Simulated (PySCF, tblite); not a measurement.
# C7H24N2O4Si2, a solvent cluster: infrared bands, interaction energy, NMR shifts and electronic excitations, part 4 of 4

tblite 0.8.0 and PySCF 2.14.0. Atoms count from 0, parts from 1.

### Step 6. Ultraviolet spectrum: CAM-B3LYP/def2-SVP

Job settings and geometry (Å):

```
{"job": {"kind": "uv", "xc": "CAM-B3LYP", "basis": "def2-SVP", "nstates": 6, "ntriplets": 2, "ip": false}, "charge": 0, "multiplicity": 1, "parts": [{"atoms": "0-14", "charge": 0, "multiplicity": 1}, {"atoms": "15-20", "charge": 0, "multiplicity": 1}, {"atoms": "21-26", "charge": 0, "multiplicity": 1}, {"atoms": "27-32", "charge": 0, "multiplicity": 1}, {"atoms": "33-38", "charge": 0, "multiplicity": 1}]}
N     -1.074239    -1.635483    -3.100131
C     -0.506284    -1.443554    -2.120835
Si     0.448063    -1.042566    -0.558980
C     -0.723302    -0.170229     0.654724
C      0.067250     0.928056     1.377253
Si     1.344746     1.687360     0.186974
N      1.503407     0.285676    -0.842266
H      1.077730    -2.291653    -0.119188
H     -1.549074     0.284513     0.105107
H     -1.171853    -0.855164     1.375648
H     -0.609598     1.673948     1.792561
H      0.594603     0.486275     2.226509
H      0.896650     2.837373    -0.590705
H      2.632601     1.942147     0.849432
H      2.262211     0.195574    -1.493686
C      2.034548    -1.278724    -4.151121
O      2.159588    -1.874776    -2.878369
H      1.010191    -1.355009    -4.526830
H      2.291374    -0.227336    -4.032324
H      2.720235    -1.736350    -4.871076
H      1.902764    -2.800028    -2.946447
C     -4.572421     1.466728    -1.411935
O     -3.190453     1.226488    -1.300724
H     -5.087010     0.614356    -1.864846
H     -4.956755     1.616516    -0.403086
H     -4.775123     2.360980    -2.009439
H     -2.827440     1.103388    -2.204375
C     -0.814722     1.640531    -3.629985
O     -2.033654     0.938986    -3.771467
H     -0.245744     1.619527    -4.564570
H     -1.065694     2.670353    -3.382413
H     -0.204957     1.221875    -2.824646
H     -1.838257    -0.011839    -3.838721
C     -2.326792     4.122185     0.443476
O     -1.686176     3.491662    -0.631134
H     -2.371994     3.476266     1.328369
H     -1.746627     5.011570     0.689356
H     -3.348104     4.428571     0.184355
H     -2.169902     2.667553    -0.832825
```

Method: TDDFT CAM-B3LYP/def2-SVP, vertical, gas phase, core orbitals frozen in the response.

The program printed:

```text
coarse grid: 32200 points
cycle   1  E = -1269.0841840582  dE =  1.234e+00  |g| = 1.207e+00  |ddm| = 5.879e+00
cycle   2  E = -1268.9792740692  dE =  1.049e-01  |g| = 1.445e+00  |ddm| = 2.156e+00
cycle   3  E = -1269.3684440953  dE = -3.892e-01  |g| = 1.527e-01  |ddm| = 1.200e+00
cycle   4  E = -1269.3707506505  dE = -2.307e-03  |g| = 1.166e-01  |ddm| = 1.692e-01
cycle   5  E = -1269.3735534964  dE = -2.803e-03  |g| = 1.497e-02  |ddm| = 8.400e-02
cycle   6  E = -1269.3736005306  dE = -4.703e-05  |g| = 5.896e-03  |ddm| = 1.800e-02
cycle   7  E = -1269.3736084130  dE = -7.882e-06  |g| = 1.222e-03  |ddm| = 6.286e-03
final grid: 298056 points
cycle   8  E = -1269.5863546018  dE = -8.518e-05  |g| = 5.175e-03  |ddm| = 3.357e-02
cycle   9  E = -1269.5863559419  dE = -1.340e-06  |g| = 4.952e-03  |ddm| = 9.308e-03
cycle  10  E = -1269.5863615778  dE = -5.636e-06  |g| = 6.897e-04  |ddm| = 4.382e-03
cycle  11  E = -1269.5863616482  dE = -7.039e-08  |g| = 4.681e-04  |ddm| = 8.657e-04
cycle  12  E = -1269.5863616908  dE = -4.258e-08  |g| = 1.643e-04  |ddm| = 4.438e-04
cycle  13  E = -1269.5863616968  dE = -5.999e-09  |g| = 3.204e-05  |ddm| = 1.450e-04
cycle  14  E = -1269.5863616971  dE = -2.660e-10  |g| = 1.094e-05  |ddm| = 4.744e-05
converged SCF energy = -1269.5863616971

Static polarisability (au): isotropic 147.076, principal 136.907 145.878 158.444

Singlet excitations
state   eV       nm        f      main configurations
  1   6.3543    195.1   0.01871   H-1->L 0.71, H->L 0.20
  2   6.9045    179.6   0.00313   H-1->L+1 0.69, H->L+1 0.20
  3   7.0780    175.2   0.00968   H-3->L 0.32, H-7->L 0.11, H-4->L 0.09
  4   7.3696    168.2   0.00331   H-1->L+2 0.28, H-1->L+3 0.16, H-1->L+4 0.11
  5   7.4357    166.7   0.01694   H-4->L 0.54
  6   7.5135    165.0   0.00244   H->L+3 0.42, H->L 0.10, H->L+2 0.08

Triplet excitations (Tamm-Dancoff, eV): 5.9855 6.1934

== part 1 alone, relaxed ==
coarse grid: 13592 points
cycle   1  E = -807.0100927956  dE =  7.962e-01  |g| = 5.972e-01  |ddm| = 3.995e+00
cycle   2  E = -806.9409407735  dE =  6.915e-02  |g| = 8.463e-01  |ddm| = 1.082e+00
cycle   3  E = -807.0959239657  dE = -1.550e-01  |g| = 1.254e-01  |ddm| = 6.233e-01
cycle   4  E = -807.0987408267  dE = -2.817e-03  |g| = 6.059e-02  |ddm| = 1.228e-01
cycle   5  E = -807.0995243293  dE = -7.835e-04  |g| = 1.115e-02  |ddm| = 5.772e-02
cycle   6  E = -807.0995554464  dE = -3.112e-05  |g| = 2.569e-03  |ddm| = 1.351e-02
cycle   7  E = -807.0995571055  dE = -1.659e-06  |g| = 8.073e-04  |ddm| = 3.467e-03
final grid: 122440 points
cycle   8  E = -807.2107086371  dE = -1.935e-05  |g| = 3.098e-03  |ddm| = 1.557e-02
cycle   9  E = -807.2107085012  dE =  1.359e-07  |g| = 3.283e-03  |ddm| = 6.079e-03
cycle  10  E = -807.2107111680  dE = -2.667e-06  |g| = 2.006e-04  |ddm| = 2.964e-03
cycle  11  E = -807.2107111738  dE = -5.809e-09  |g| = 1.502e-04  |ddm| = 3.399e-04
cycle  12  E = -807.2107111789  dE = -5.053e-09  |g| = 2.304e-05  |ddm| = 1.407e-04
cycle  13  E = -807.2107111790  dE = -1.435e-10  |g| = 7.087e-06  |ddm| = 3.450e-05
converged SCF energy = -807.2107111790

Static polarisability (au): isotropic 79.598, principal 68.785 73.384 96.625

Singlet excitations
state   eV       nm        f      main configurations
  1   6.4318    192.8   0.01567   H->L 0.92
  2   7.0569    175.7   0.00256   H->L+1 0.59
  3   7.1700    172.9   0.00770   H->L+1 0.29, H-1->L 0.17, H-3->L 0.13
  4   7.4460    166.5   0.00731   H->L+2 0.72
  5   7.5595    164.0   0.00747   H-3->L 0.28, H->L+2 0.16, H-3->L+1 0.12
  6   7.6688    161.7   0.00529   H-3->L+1 0.30, H-1->L+1 0.09, H-2->L+1 0.08

Triplet excitations (Tamm-Dancoff, eV): 5.9114 6.1779

== part 2 alone, relaxed ==
coarse grid: 4656 points
cycle   1  E = -115.4878522475  dE =  7.629e-02  |g| = 5.870e-01  |ddm| = 2.141e+00
cycle   2  E = -115.4703770426  dE =  1.748e-02  |g| = 6.796e-01  |ddm| = 8.615e-01
cycle   3  E = -115.5519953813  dE = -8.162e-02  |g| = 2.941e-02  |ddm| = 4.626e-01
cycle   4  E = -115.5521537895  dE = -1.584e-04  |g| = 7.673e-03  |ddm| = 2.214e-02
cycle   5  E = -115.5521665468  dE = -1.276e-05  |g| = 3.191e-03  |ddm| = 8.747e-03
cycle   6  E = -115.5521689593  dE = -2.413e-06  |g| = 2.425e-04  |ddm| = 2.627e-03
final grid: 43904 points
cycle   7  E = -115.5774594178  dE = -1.243e-05  |g| = 2.236e-03  |ddm| = 8.911e-03
cycle   8  E = -115.5774598603  dE = -4.425e-07  |g| = 1.845e-03  |ddm| = 3.333e-03
cycle   9  E = -115.5774606769  dE = -8.166e-07  |g| = 1.101e-04  |ddm| = 1.470e-03
cycle  10  E = -115.5774606783  dE = -1.423e-09  |g| = 9.578e-05  |ddm| = 1.458e-04
cycle  11  E = -115.5774606799  dE = -1.614e-09  |g| = 7.732e-06  |ddm| = 6.575e-05
cycle  12  E = -115.5774606799  dE = -2.137e-11  |g| = 1.604e-06  |ddm| = 1.324e-05
converged SCF energy = -115.5774606799

Static polarisability (au): isotropic 15.654, principal 14.242 15.224 17.495

Singlet excitations
state   eV       nm        f      main configurations
  1   7.3557    168.6   0.00059   H->L 0.93
  2   9.1665    135.3   0.05924   H->L+1 0.93
  3   9.2320    134.3   0.00284   H-1->L 0.95
  4  10.1190    122.5   0.02580   H->L+2 0.76, H->L+3 0.18
  5  10.4400    118.8   0.06111   H->L+3 0.75, H->L+2 0.18
  6  10.8311    114.5   0.16551   H-1->L+1 0.89

Triplet excitations (Tamm-Dancoff, eV): 6.8440 8.6086
```

Wall time 5.9 min (1 thread of Arm Neoverse V1, shared host); peak memory 2.8 GiB.

The orbitals next to the gap, with their largest atomic shares:

```csv
orbital,eV,atoms
HOMO−3,-9.28,"O28 50 %, C27 7 %, O22 6 %"
HOMO−2,-9.08,"O22 58 %, O34 11 %, C21 7 %"
HOMO−1,-8.64,"N6 47 %, O34 13 %, Si5 6 %"
HOMO,-8.36,"O34 61 %, N6 8 %, H37 6 %"
LUMO,0.90,"C1 28 %, Si2 27 %, N0 27 %"
LUMO+1,1.30,"C1 33 %, N0 29 %, Si2 19 %"
LUMO+2,2.13,"H20 17 %, Si5 14 %, H14 10 %"
```

With each of the 6 states as a Gaussian band of 0.4 eV half-width at 1/e, the curve within the window shown has maxima at 194 nm (ε 800), 169 nm (ε 1,200) L/(mol cm). Beyond the last state computed it falls off for lack of states. The curve at chosen wavelengths:

nm, ε (L/mol/cm) and a bar:
```
      159        391 ########
      161        592 ##############
      163        802 ####################
      166       1054 ###########################
      168       1142 ##############################
      170       1156 ##############################
      172       1109 #############################
      175        969 #########################
      177        861 ######################
      179        764 ###################
      181        691 #################
      184        645 ################
      186        657 ################
      188        693 #################
      190        739 ##################
      193        791 ####################
      195        795 ####################
      197        769 ###################
      199        712 #################
      202        585 ##############
      204        488 ###########
      206        391 ########
      208        302 ######
      211        191 ###
      213        136 #
      215         93
```

Further results of this job:

```csv
property,computed
dipole moment (D),2.24
polarisability (Å³),21.79
HOMO–LUMO gap (eV),9.26
−ε(HOMO) (eV),8.36
```

Against the parts alone, each relaxed by itself:

```csv
part,S1 alone (eV),f,α alone (Å³)
1,6.43,0.016,11.80
2,7.36,0.001,2.32
3,7.36,0.001,2.32
4,7.36,0.001,2.32
5,7.36,0.001,2.32
```

### Step 7. Results

The summary covers parts 1 to 4.

| quantity | value |
| --- | --- |
| binding energy (GFN2-xTB) | -27.11 kcal/mol |
| strongest single infrared mode (GFN2-xTB) | 3186 cm⁻¹ |
| interaction energy, counterpoise (PBE0-D3(BJ)/def2-SVP) | -32.59 kcal/mol |
| superposition error | 16.77 kcal/mol |
| binding energy (with deformation) | -31.48 kcal/mol |
| ΔG of binding, 298 K, 1 atm (xTB thermal terms) | +15.6 kcal/mol |
| $^{13}$C shifts against TMS (PBE0/pcSseg-1) | 138.5, 52.7, 52.3, 51.6, 51.6, 9.0, 8.4 ppm |
| $^{1}$H shifts against TMS (PBE0/pcSseg-1) | 5.57, 5.33, 4.92, 4.89, 4.34, 4.24, 3.89, 3.89, 3.76, 3.73, 3.72, 3.71, 3.64, 3.61 ppm and more |
| $^{15}$N shifts against NH3 (PBE0/pcSseg-1) | 321.2, 23.9 ppm |
| $^{29}$Si shifts against TMS (PBE0/pcSseg-1) | -21.3, -31.8 ppm |
| $^{17}$O shifts against H2O (PBE0/pcSseg-1) | 21.6, 18.1, 11.2, 5.9 ppm |
| largest proton shift on binding | H26, +5.88 ppm |
| lowest singlet (CAM-B3LYP/def2-SVP) | 6.35 eV (195 nm), f = 0.019 |
| lowest triplet | 5.99 eV |

What this shows: At its xTB geometry the search ends with the contact H26···O28 (hydrogen bond, 1.76 Å); 3 starts can't prove it the lowest minimum. Further contacts there: H38···O22 (hydrogen bond, 1.83 Å), H32···N0 (hydrogen bond, 1.94 Å). No mode is imaginary at GFN2-xTB; the softest lies at 16 cm⁻¹. The attractive terms split as electrostatic 45 %, orbital 43 %, dispersion 12 %, against 37.90 kcal/mol of Pauli repulsion. The terms sum to the uncorrected energy, so the orbital term holds the superposition error. The superposition error is 51 % of the corrected value, so this basis is small for the task. With harmonic xTB thermal terms the free energy of binding in the gas phase is about +15.6 kcal/mol; soft modes make that rough. The geometry is that of tight binding, not a minimum at this level, so the binding values are rough. At PBE0/pcSseg-1: The largest span, 511 ppm, is at N0, where the paramagnetic term is -399 ppm. On binding (GIAO PBE0/pcSseg-1 NMR shielding, non-relativistic, gas phase), H26 moves most among the protons, 5.88 ppm downfield. The first singlet state (HOMO−1→LUMO 0.71, HOMO→LUMO 0.20) lies at 6.35 eV and is weak. The lowest triplet lies 0.37 eV below the lowest singlet (triplets in Tamm-Dancoff, singlets in full TDDFT).
